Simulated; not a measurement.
# Os3Rh: one candidate structure

Where does Os3Rh go from the start given, ReO3 type (Pm-3m, No. 221)?

Program: an electronic-structure code. Level of theory: DFT PBE, scalar-relativistic, plane waves, PAW. These are calculated values, not measurements.

### 1 The starting structure

Symmetry: Pm-3m, No. 221, cubic system. The conventional cell has a = 4.055 Å, b = 4.055 Å, c = 4.055 Å, α = 90.00°, β = 90.00°, γ = 90.00°. Os (site symmetry 4/mmm) is surrounded by 2 Rh at 2.03 Å. Rh (site symmetry m-3m) is surrounded by 6 Os at 2.03 Å.

Structure file:

```xyz
4
Lattice="4.0547 0.0000 0.0000 0.0000 4.0547 0.0000 0.0000 0.0000 4.0547" Properties=species:S:1:pos:R:3 pbc="T T T"
Os    2.0273    0.0000    0.0000
Os    0.0000    2.0273    0.0000
Os    0.0000    0.0000    2.0273
Rh    0.0000    0.0000    0.0000
```

### 2 Quick check of gap, pressure and forces

input.yaml

```yaml
crystal:
  lattice:
    - [4.0546645372, 0.0, 0.0]
    - [0.0, 4.0546645372, 0.0]
    - [0.0, 0.0, 4.0546645372]
  atoms:
    - { symbol: Os, position: [0.5, 0.0, 0.0] }
    - { symbol: Os, position: [0.0, 0.5, 0.0] }
    - { symbol: Os, position: [0.0, 0.0, 0.5] }
    - { symbol: Rh, position: [0.0, 0.0, 0.0] }
basis:
  ecutwfc: 420
kpoints:
  mp_grid: { grid: [4, 4, 4] }
hamiltonian:
  xc: pbe
scf:
  occupations: { method: gaussian, width: 0.1 }
  lower_state_search: "off"
output:
  forces: true
  stress: true
  eigenvalues: true
```

Launch:

```
$ dft run input.yaml --threads 1 --pin off --max-ram 2560MiB --backend cpu --events-out ev --progress --plain --runs-dir out
```

Standard output, cut to the lines that bear on the results:

```text
Warning: RAYON_NUM_THREADS=1 ignored (pool sized by the plan → 1); use --threads N
[...]
Pseudopotentials: kind: paw
Pseudopotential: Os, paw, valence charge 16, recommended cutoff 420 eV (normal), Os.paw
Pseudopotential: Rh, paw, valence charge 17, recommended cutoff 420 eV (normal), Rh.paw
Functional definition: PBE
[...]
Crystal: 4 atoms, lattice volume = 66.660 Å³
Basis set: ecut = 420 eV, 1309 PW (Γ), exchange–correlation on 60×60×60 points (8 copies of the dense FFT grid, shifted against one another)
Bands: 39, of which v1, the nominal top of the filled ones, is band 33 counted from 1 (32 counted from 0)
Symmetry: 48 space group operations
Space group: Pm-3m (ITA 221), of the structure as read, at distance tolerance 4.1e-5 Å
k-points: 10 of 64
[...]
SCF iter   1: F=—  HF=-40532.235955 eV  |F-HF|=—  |Δ(HF+E_count)|=         —  Δρ=3.00e-2  dr2=3.14e-1  ethr=1.77e-3  ⟨swp⟩=7.0  Hψ=1586  notcnv=0
[...]
SCF iter   9: F=-40532.122763 eV  HF=-40532.122763 eV  |F-HF|=2.68e-9  |Δ(HF+E_count)|=   2.20e-8  Δρ=2.81e-6  dr2=5.02e-9  ethr=1.54e-10  ⟨swp⟩=9.3  Hψ=1511  notcnv=0
[...]
SCF converged after 9 iterations
Free energy (F): -40532.122763 eV
[...]
E sigma→0 (E₀):  -40532.121554 eV
Entropy (-TS):   -0.002418 eV (-0.604 meV/atom)
Fermi energy:    20.425214 eV
[...]
--- Forces (eV/Å), atoms counted from 1 ---
  atom   1  Os    -0.00000000    -0.00000000     0.00000000
  atom   2  Os     0.00000000     0.00000000     0.00000000
  atom   3  Os     0.00000000     0.00000000     0.00000000
  atom   4  Rh     0.00000000     0.00000000    -0.00000000
[...]
--- Stress (GPa, compression-positive) ---
      145.770375      -0.000000       0.000000
        0.000000     145.770375       0.000000
        0.000000       0.000000     145.770375
  P = ⅓ Tr σ = 145.7704 GPa (1457.704 kbar)
--- Band table (eV; the first three rows and the last of 10) ---
[...]
```

Run time: 2.7 s. Hardware: 1 thread of Intel Xeon Platinum 8488C (Sapphire Rapids), shared host; peak memory 0.35 GiB.

Read-out: pressure 145.8 GPa, largest force 0.00 eV/Å, gap on this mesh none (metal). Stress or forces are large, so a loose relaxation on a coarse mesh comes first.

### 3 A loose first relaxation

input.yaml, as its differences from that of step 2:

```diff
@@ -23 +23,6 @@
   eigenvalues: true
+relax:
+  adjacent_minimum: "off"
+  f_tol: 0.04
+  max_steps: 70
+  cell: { stress_tol: 0.4 }
```

Launch:

```
$ dft run input.yaml --threads 1 --pin off --max-ram 2560MiB --backend cpu --events-out ev --progress --plain --runs-dir out
```

Standard output:

```text
Warning: RAYON_NUM_THREADS=1 ignored (pool sized by the plan → 1); use --threads N
Engine: dft, x86_64-unknown-linux-gnu
Pseudopotentials: kind: paw
Pseudopotential: Os, paw, valence charge 16, recommended cutoff 420 eV (normal), Os.paw
Pseudopotential: Rh, paw, valence charge 17, recommended cutoff 420 eV (normal), Rh.paw
Functional definition: PBE
  parameter kappa = 0.804
  parameter beta = 0.06672455060314922
  exchange = pbe_x(kappa = kappa, mu = beta*pi^2/3)
  correlation = pbe_c(beta = beta)
Crystal: 4 atoms, lattice volume = 66.660 Å³
Basis set: ecut = 420 eV, 1309 PW (Γ), exchange–correlation on 60×60×60 points (8 copies of the dense FFT grid, shifted against one another)
Bands: 39, of which v1, the nominal top of the filled ones, is band 33 counted from 1 (32 counted from 0)
Symmetry: 48 space group operations
Space group: Pm-3m (ITA 221), of the structure as read, at distance tolerance 4.1e-5 Å
k-points: 10 of 64
Non-local potential: Os, projectors of the file, l = 0: 3, l = 1: 2, l = 2: 2, l = 3: 1
Non-local potential: Rh, projectors of the file, l = 0: 3, l = 1: 2, l = 2: 2, l = 3: 1
PAW form: soft (Blöchl's): semilocal exchange-correlation on the pseudo side does not see the compensation charge
PAW one-centre angular grid: Os, 590 points (default); XC on 64 Gauss nodes
PAW one-centre angular grid: Rh, 590 points (default); XC on 64 Gauss nodes
Initial density: superposition of atomic densities (neutral atoms: chi_scale 0, normalization atom), corrected by the library's trained network
Initial wavefunctions: pseudopotential atomic-orbital guess
Functional: x = pbe(κ = 0.804, μ = 0.2195149727645171), c = pbe(β = 0.06672455060314922)
SCF iter   1: F=—  HF=-40532.235958 eV  |F-HF|=—  |Δ(HF+E_count)|=         —  Δρ=3.00e-2  dr2=3.14e-1  ethr=1.77e-3  ⟨swp⟩=7.0  Hψ=1586  notcnv=0
preconditioner: auto → LDOS  [metal: Δε(μ)=0.075 eV  Ē_g=6.726 eV  σ=0.100 eV  W_gap=0.40  n_scr=26 (ndim 8)  ℏωp=26.1 eV  f_vac=0.057  D(μ)=1.47/eV (n_scr^D=6)  β→1.0]
SCF iter   2: F=—  HF=-40532.188222 eV  |F-HF|=—  |Δ(HF+E_count)|=   4.77e-2  Δρ=2.14e-2  dr2=3.46e-1  ethr=4.83e-4  ⟨swp⟩=2.6  Hψ=827  notcnv=0  defer=11
preconditioner: auto → Resta (q_TF=auto, 2.717 Å⁻¹)  ε∞=16.2  [insulator: Δε(μ)=0.138 eV  Ē_g=6.705 eV  σ=0.100 eV  W_gap=0.63  n_scr=26 (ndim 8)  ℏωp=26.1 eV  f_vac=0.057  D(μ)=0.54/eV (n_scr^D=0)  ε∞_Penn≈16.2  β→0.5]
SCF iter   3: F=—  HF=-40532.119036 eV  |F-HF|=—  |Δ(HF+E_count)|=   6.92e-2  Δρ=5.86e-3  dr2=2.04e-2  ethr=4.83e-4  ⟨swp⟩=2.0  Hψ=598  notcnv=0  defer=11
SCF iter   4: F=—  HF=-40532.121008 eV  |F-HF|=—  |Δ(HF+E_count)|=   1.97e-3  Δρ=1.86e-3  dr2=2.03e-3  ethr=3.14e-5  ⟨swp⟩=2.0  Hψ=510  notcnv=0  defer=11
SCF iter   5: F=—  HF=-40532.122535 eV  |F-HF|=—  |Δ(HF+E_count)|=   1.53e-3  Δρ=4.12e-4  dr2=1.24e-4  ethr=3.12e-6  ⟨swp⟩=2.0  Hψ=491  notcnv=0  defer=11
SCF iter   6: F=—  HF=-40532.122680 eV  |F-HF|=—  |Δ(HF+E_count)|=   1.45e-4  Δρ=1.08e-4  dr2=1.47e-5  ethr=1.91e-7  ⟨swp⟩=2.1  Hψ=499  notcnv=0  defer=11
SCF iter   7: F=—  HF=-40532.122762 eV  |F-HF|=—  |Δ(HF+E_count)|=   8.16e-5  Δρ=3.35e-5  dr2=1.75e-6  ethr=2.26e-8  ⟨swp⟩=2.3  Hψ=499  notcnv=0  defer=11
SCF iter   8: F=—  HF=-40532.122763 eV  |F-HF|=—  |Δ(HF+E_count)|=   1.16e-6  Δρ=1.26e-5  dr2=1.01e-7  ethr=2.69e-9  ⟨swp⟩=2.1  Hψ=526  notcnv=0  defer=11
SCF iter   9: F=-40532.122763 eV  HF=-40532.122763 eV  |F-HF|=2.84e-9  |Δ(HF+E_count)|=   2.16e-8  Δρ=2.85e-6  dr2=5.22e-9  ethr=1.54e-10  ⟨swp⟩=9.3  Hψ=1515  notcnv=0
SCF 1 converged in 9 iterations: F = -40532.122763 eV  dr2 = 5.22e-9
relax step   1: F+E_penalty+E_count = -40532.12276288 eV  Δ(F+E_penalty+E_count) = +0.000e0 eV  max|allowed force component| = 1.793e-28 eV/Å  Δτ_max = 0.0000 Å  P = +145.770 GPa  Ω = 66.660 Å³  (9 SCF iters, dr2 threshold 1.00e-7 eV, accepted)
Crystal: 4 atoms, lattice volume = 76.892 Å³
Basis set: ecut = 420 eV, 1503 PW (Γ), exchange–correlation on 60×60×60 points (8 copies of the dense FFT grid, shifted against one another)
Initial density: handed on by an earlier stage of this run
Initial wavefunctions: those handed on with the density
iter 1 solved again at ethr=1.50e-4 eV; its pass at ethr=3.10e-3 eV (dr2=9.77e-2 eV) is discarded
SCF iter   1: F=—  HF=-40538.744000 eV  |F-HF|=—  |Δ(HF+E_count)|=         —  Δρ=1.15e-2  dr2=9.75e-2  ethr=1.50e-4  ⟨swp⟩=1.6  Hψ=1847  notcnv=0
preconditioner: auto → LDOS  [insulator: Δε(μ)=0.119 eV  Ē_g=5.693 eV  σ=0.100 eV  W_gap=0.55  n_scr=26 (ndim 8)  ℏωp=24.3 eV  f_vac=0.084  D(μ)=2.78/eV (n_scr^D=18)  ε∞_Penn≈19.3  β→1.0]
SCF iter   2: F=—  HF=-40538.741566 eV  |F-HF|=—  |Δ(HF+E_count)|=   2.43e-3  Δρ=7.43e-3  dr2=4.61e-2  ethr=1.50e-4  ⟨swp⟩=2.1  Hψ=706  notcnv=0
SCF iter   3: F=—  HF=-40538.732718 eV  |F-HF|=—  |Δ(HF+E_count)|=   8.85e-3  Δρ=1.87e-3  dr2=3.37e-3  ethr=7.09e-5  ⟨swp⟩=2.4  Hψ=650  notcnv=0
SCF iter   4: F=—  HF=-40538.732255 eV  |F-HF|=—  |Δ(HF+E_count)|=   4.63e-4  Δρ=4.71e-4  dr2=1.90e-4  ethr=5.18e-6  ⟨swp⟩=2.0  Hψ=538  notcnv=0
SCF iter   5: F=—  HF=-40538.732195 eV  |F-HF|=—  |Δ(HF+E_count)|=   5.97e-5  Δρ=7.99e-5  dr2=3.27e-6  ethr=2.92e-7  ⟨swp⟩=2.0  Hψ=545  notcnv=0
SCF iter   6: F=-40538.732200 eV  HF=-40538.732200 eV  |F-HF|=1.24e-7  |Δ(HF+E_count)|=   4.62e-6  Δρ=1.57e-5  dr2=1.36e-7  ethr=6.15e-10  ⟨swp⟩=7.6  Hψ=1714  notcnv=0
SCF 2 converged in 6 iterations: F = -40538.732200 eV  dr2 = 1.36e-7
relax step   2: F+E_penalty+E_count = -40538.73219963 eV  Δ(F+E_penalty+E_count) = -6.609e0 eV  max|allowed force component| = 1.288e-29 eV/Å  Δτ_max = 0.0000 Å  P = +69.589 GPa  Ω = 76.892 Å³  energy of the carried Pulay correction = -8.508e-3 eV  (6 SCF iters, dr2 threshold 4.00e-7 eV, accepted)
Crystal: 4 atoms, lattice volume = 88.121 Å³
Basis set: ecut = 420 eV, 1743 PW (Γ), exchange–correlation on 60×60×60 points (8 copies of the dense FFT grid, shifted against one another)
iter 1 solved again at ethr=2.34e-4 eV; its pass at ethr=3.10e-3 eV (dr2=1.52e-1 eV) is discarded
SCF iter   1: F=—  HF=-40541.901044 eV  |F-HF|=—  |Δ(HF+E_count)|=         —  Δρ=1.19e-2  dr2=1.55e-1  ethr=2.34e-4  ⟨swp⟩=2.0  Hψ=1759  notcnv=0
preconditioner: auto → LDOS  [insulator: Δε(μ)=0.195 eV  Ē_g=4.813 eV  σ=0.100 eV  W_gap=0.74  n_scr=26 (ndim 8)  ℏωp=22.7 eV  f_vac=0.103  D(μ)=4.30/eV (n_scr^D=32)  ε∞_Penn≈23.3  β→1.0]
SCF iter   2: F=—  HF=-40541.899495 eV  |F-HF|=—  |Δ(HF+E_count)|=   1.55e-3  Δρ=9.72e-3  dr2=1.15e-1  ethr=2.34e-4  ⟨swp⟩=2.0  Hψ=620  notcnv=0
SCF iter   3: F=—  HF=-40541.885454 eV  |F-HF|=—  |Δ(HF+E_count)|=   1.40e-2  Δρ=1.93e-3  dr2=4.08e-3  ethr=1.76e-4  ⟨swp⟩=2.0  Hψ=648  notcnv=0  defer=2
SCF iter   4: F=—  HF=-40541.885037 eV  |F-HF|=—  |Δ(HF+E_count)|=   4.17e-4  Δρ=3.54e-4  dr2=1.22e-4  ethr=6.27e-6  ⟨swp⟩=2.0  Hψ=482  notcnv=0  defer=3
SCF iter   5: F=—  HF=-40541.884944 eV  |F-HF|=—  |Δ(HF+E_count)|=   9.24e-5  Δρ=9.37e-5  dr2=5.63e-6  ethr=1.88e-7  ⟨swp⟩=2.1  Hψ=550  notcnv=0  defer=3
SCF iter   6: F=-40541.884951 eV  HF=-40541.884951 eV  |F-HF|=2.47e-9  |Δ(HF+E_count)|=   6.86e-6  Δρ=1.76e-5  dr2=2.72e-7  ethr=6.15e-10  ⟨swp⟩=6.5  Hψ=1742  notcnv=0
SCF 3 converged in 6 iterations: F = -40541.884951 eV  dr2 = 2.72e-7
relax step   3: F+E_penalty+E_count = -40541.88495096 eV  Δ(F+E_penalty+E_count) = -3.153e0 eV  max|allowed force component| = 1.256e-29 eV/Å  Δτ_max = 0.0000 Å  P = +25.139 GPa  Ω = 88.121 Å³  energy of the carried Pulay correction = -1.656e-2 eV  (6 SCF iters, dr2 threshold 4.00e-7 eV, accepted)
[... 11 lines left out ...]
relax step   4: F+E_penalty+E_count = -40542.62133732 eV  Δ(F+E_penalty+E_count) = -7.364e-1 eV  max|allowed force component| = 6.352e-30 eV/Å  Δτ_max = 0.0000 Å  P = +6.042 GPa  Ω = 96.033 Å³  energy of the carried Pulay correction = -2.158e-2 eV  (6 SCF iters, dr2 threshold 4.00e-7 eV, accepted)
[... 10 lines left out ...]
relax step   5: F+E_penalty+E_count = -40542.67780821 eV  Δ(F+E_penalty+E_count) = -5.647e-2 eV  max|allowed force component| = 2.072e-29 eV/Å  Δτ_max = 0.0000 Å  P = -0.509 GPa  Ω = 99.516 Å³  energy of the carried Pulay correction = -2.365e-2 eV  (5 SCF iters, dr2 threshold 4.00e-7 eV, accepted)
[... 8 lines left out ...]
relax step   6: F+E_penalty+E_count = -40542.67843458 eV  Δ(F+E_penalty+E_count) = -6.264e-4 eV  max|allowed force component| = 2.745e-29 eV/Å  Δτ_max = 0.0000 Å  P = +0.002 GPa  Ω = 99.227 Å³  energy of the carried Pulay correction = -2.348e-2 eV  (4 SCF iters, dr2 threshold 4.00e-7 eV, accepted)
[... 12 lines left out ...]
relax step   7: F+E_penalty+E_count = -40542.88958486 eV  Δ(F+E_penalty+E_count) = -2.112e-1 eV  max|allowed force component| = 3.004e-29 eV/Å  Δτ_max = 0.0000 Å  P = +3.710 GPa  Ω = 99.227 Å³  stress off target by 3.71e0 GPa  SCF on the basis re-selected at this cell (its energy is not comparable with the rows above)  (7 SCF iters)
[... 10 lines left out ...]
relax step   8: F+E_penalty+E_count = -40542.91833623 eV  Δ(F+E_penalty+E_count) = -2.875e-2 eV  max|allowed force component| = 2.491e-29 eV/Å  Δτ_max = 0.0000 Å  P = +0.843 GPa  Ω = 101.340 Å³  energy of the carried Pulay correction = -8.780e-4 eV  (5 SCF iters, dr2 threshold 4.00e-7 eV, accepted)
[... 9 lines left out ...]
relax step   9: F+E_penalty+E_count = -40542.91978998 eV  Δ(F+E_penalty+E_count) = -1.454e-3 eV  max|allowed force component| = 3.747e-29 eV/Å  Δτ_max = 0.0000 Å  P = +0.043 GPa  Ω = 101.978 Å³  energy of the carried Pulay correction = -1.181e-3 eV  (5 SCF iters, dr2 threshold 4.00e-7 eV, accepted)
iter 1 solved again at ethr=1.66e-7 eV; its pass at ethr=3.10e-3 eV (dr2=1.08e-4 eV) is discarded
SCF iter   1: F=—  HF=-40542.919950 eV  |F-HF|=—  |Δ(HF+E_count)|=         —  Δρ=2.00e-4  dr2=1.31e-6  ethr=1.66e-7  ⟨swp⟩=3.9  Hψ=2563  notcnv=0
preconditioner: auto → LDOS  [insulator: Δε(μ)=0.135 eV  Ē_g=3.961 eV  σ=0.100 eV  W_gap=0.61  n_scr=26 (ndim 8)  ℏωp=21.1 eV  f_vac=0.116  D(μ)=6.08/eV (n_scr^D=56)  ε∞_Penn≈29.4  β→1.0]
SCF iter   2: F=—  HF=-40542.920817 eV  |F-HF|=—  |Δ(HF+E_count)|=   8.67e-4  Δρ=1.13e-5  dr2=1.17e-7  ethr=2.02e-9  ⟨swp⟩=2.2  Hψ=709  notcnv=0
SCF iter   3: F=—  HF=-40542.920816 eV  |F-HF|=—  |Δ(HF+E_count)|=   1.31e-8  Δρ=6.27e-6  dr2=2.77e-8  ethr=1.80e-10  ⟨swp⟩=2.0  Hψ=683  notcnv=0
SCF iter   4: F=—  HF=-40542.920817 eV  |F-HF|=—  |Δ(HF+E_count)|=   1.17e-8  Δρ=1.77e-6  dr2=4.56e-9  ethr=4.25e-11  ⟨swp⟩=2.1  Hψ=647  notcnv=0
SCF iter   5: F=-40542.920817 eV  HF=-40542.920817 eV  |F-HF|=1.01e-9  |Δ(HF+E_count)|=  1.75e-10  Δρ=7.36e-7  dr2=4.88e-10  ethr=3.94e-12  ⟨swp⟩=4.6  Hψ=1264  notcnv=0
SCF 10 converged in 5 iterations: F = -40542.920817 eV  dr2 = 4.88e-10
relax step  10: F+E_penalty+E_count = -40542.92081651 eV  Δ(F+E_penalty+E_count) = -1.027e-3 eV  max|allowed force component| = 1.551e-29 eV/Å  Δτ_max = 0.0000 Å  P = +0.020 GPa  Ω = 101.978 Å³  stress off target by 2.04e-2 GPa  SCF on the basis re-selected at this cell (its energy is not comparable with the rows above)  (5 SCF iters)
basis re-selected at this cell: Δ(F+E_penalty+E_count) = -1.027e-3 eV, ΔP = -0.023 GPa vs the last step (what re-selecting the basis moved, of the pressure what is left beyond the Pulay correction that the steps carried, after the strain that the cell walked since its last selection, with what the two solves' SCF thresholds leave and, on support functions, any second-order correction that the steps lacked; it is no measure of the basis error at this ecutwfc). This SCF's stress stands 2.04e-2 GPa from its target on what of the cell is left free (relax.cell.stress_tol is 4.00e-1 GPa) and its largest allowed force component is 1.55e-29 eV/Å (relax.f_tol is 4.00e-2 eV/Å): within both
SCF converged after 5 iterations
Free energy (F): -40542.920817 eV
Harris-Foulkes:  -40542.920817 eV  (|F-HF|=1.01e-9)
Internal energy: -40542.890424 eV  (E = F + TS)
E sigma→0 (E₀):  -40542.905620 eV
Entropy (-TS):   -0.030392 eV (-7.598 meV/atom)
Fermi energy:    11.346299 eV
--- Per-component energies (eV) ---
  E_band       = -1142.729480
  E_kinetic    = 2257.626028
  E_local      = -8812.564010  (includes V_loc(G=0)·N_el)
  E_nonlocal   = 347.034060
  E_hartree    = 3539.855518
  E_xc         = -1011.447593
  E_vxc        = -1115.978378  (∫ρ·V_xc dr)
  E_paw        = -30621.589092  (= ΣΔE_a)
  E_vpaw       = -898.560289  (= ΣTr[D̂ρ^β])
  E_aug_tail   = 0.000662  (compensation charges beyond the density's cutoff)
  E_ewald      = -6241.805997
  E_smearing   = -0.030392  (= −TS)
  E_closure    = -0.000000  (closes the sum)
  Σ components = -40542.920817   (vs F -40542.920817, Δ=0.00e0)
--- Forces (eV/Å), atoms counted from 1 ---
  atom   1  Os    -0.00000000     0.00000000    -0.00000000
  atom   2  Os     0.00000000    -0.00000000     0.00000000
  atom   3  Os    -0.00000000     0.00000000     0.00000000
  atom   4  Rh     0.00000000     0.00000000     0.00000000
  max |Σ_I F_I| component: 1.03e-29 eV/Å
--- Stress (GPa, compression-positive) ---
        0.020391       0.000000       0.000000
        0.000000       0.020391       0.000000
        0.000000       0.000000       0.020391
  P = ⅓ Tr σ = 0.0204 GPa (0.204 kbar)
--- Band table (eV; the first three rows and the last of 10) ---
  k-point 0: bands = ["-74.4846", "-74.4742", "-74.4742", "-69.1490", "-37.3363", "-37.3363", "-37.3363", "-34.1268", "-34.1268", "-34.1268", "-33.6719", "-33.6719", "-33.6719", "-33.6680", "-33.6680", "-33.6680", "4.0312", "4.1531", "4.1531", "4.9109", "4.9109", "4.9109", "8.0674", "9.1205", "9.1205", "10.9527", "10.9527", "10.9527", "11.7800", "11.7800", "11.7800", "12.1661", "12.1661", "12.1661", "12.1900", "13.2013", "13.2013", "13.2013", "13.3840"]
  k-point 1: bands = ["-74.4831", "-74.4749", "-74.4742", "-69.1504", "-37.3352", "-37.3352", "-37.2297", "-34.2671", "-34.1268", "-34.1268", "-33.6727", "-33.6727", "-33.6722", "-33.6693", "-33.6693", "-33.6682", "4.1652", "4.1683", "4.9346", "5.1299", "5.2570", "5.2570", "8.3728", "9.0920", "9.4780", "10.3015", "10.3015", "10.8672", "10.8953", "10.8953", "11.1972", "11.7805", "11.7926", "12.0156", "12.0156", "12.1614", "12.6134", "13.2657", "14.6903"]
  k-point 2: bands = ["-74.4812", "-74.4761", "-74.4742", "-69.1517", "-37.3341", "-37.3341", "-37.1125", "-34.4178", "-34.1268", "-34.1268", "-33.6741", "-33.6741", "-33.6724", "-33.6700", "-33.6700", "-33.6684", "4.1834", "4.2548", "4.9588", "5.7213", "5.7213", "7.3310", "8.2083", "8.9642", "9.2185", "9.2185", "9.5347", "10.1135", "10.7821", "10.8282", "10.8282", "11.0268", "11.0731", "11.7811", "11.9704", "11.9704", "12.1576", "13.1901", "15.7407"]
  k-point 9: bands = ["-74.4761", "-74.4761", "-74.4761", "-69.1571", "-37.1081", "-37.1081", "-37.1081", "-34.4647", "-34.3941", "-34.3941", "-33.7094", "-33.7094", "-33.7094", "-33.6393", "-33.6393", "-33.6393", "6.8352", "6.8352", "6.8352", "7.1230", "7.1230", "7.1230", "7.1511", "7.1511", "9.1448", "9.5306", "9.5306", "9.5306", "9.8003", "9.9751", "9.9751", "9.9751", "11.4468", "11.4468", "11.8418", "11.8418", "11.8418", "13.6007", "13.6007"]
--- Relaxed structure (8 steps of the walk, 8 accepted, 2 SCFs on fresh bases) ---
  F+E_penalty+E_count = -40542.92081651 eV   max|allowed force component| = 1.551e-29 eV/Å   (the final SCF, on the basis selected at the relaxed cell)
  cell:  # Å, volume = 101.9785 Å³
    - [4.671999716375018, 1.3962992096807458e-33, -1.813584030964647e-33]
    - [2.423461846687272e-33, 4.6719997163750175, 0.0]
    - [-3.354327986474436e-33, 0.0, 4.6719997163750175]
  atoms:
    - { symbol: Os, position: [0.5, 5.858224709553903e-34, 3.958259938885603e-35] }
    - { symbol: Os, position: [-4.71032932727663e-34, 0.49999999999999994, 1.0291475841107013e-34] }
    - { symbol: Os, position: [-4.235338134609227e-34, -7.916519877778665e-35, 0.49999999999999994] }
    - { symbol: Rh, position: [2.8895297553886343e-34, -4.433251131554015e-34, -3.9582599388843193e-35] }
```

Run time: 19 s. Hardware: 1 thread of Intel Xeon Platinum 8488C (Sapphire Rapids), shared host; peak memory 0.41 GiB.

Step by step:

```csv
step,energy from step 1 (eV/cell),largest force component (eV/Å),pressure (GPa),volume (Å³)
1,0.0000,0.0000,145.77,66.66
2,-6.6094,0.0000,69.59,76.89
3,-9.7622,0.0000,25.14,88.12
4,-10.4986,0.0000,6.04,96.03
5,-10.5550,0.0000,-0.51,99.52
6,-10.5557,0.0000,0.00,99.23
7,-10.7668,0.0000,3.71,99.23
8,-10.7956,0.0000,0.84,101.34
9,-10.7970,0.0000,0.04,101.98
10,-10.7981,0.0000,0.02,101.98
```

Step 1 is the start. Steps 7, 10 each repeat the geometry before them on a plane-wave basis chosen anew, so the energy can jump there without any move.

|  | before | after | change |
| --- | --- | --- | --- |
| a (Å) | 4.055 | 4.672 | +15.2 % |
| b (Å) | 4.055 | 4.672 | +15.2 % |
| c (Å) | 4.055 | 4.672 | +15.2 % |
| volume (Å³/atom) | 16.66 | 25.49 | +53.0 % |
| shortest distance (Å) | 2.027 | 2.336 | +15.2 % |
| space group (0.01 Å) | Pm-3m | Pm-3m | same |

Forces and stress were held to the start's 48 operations: a distortion of lower symmetry was not tested.

[end of part 1 of 2]
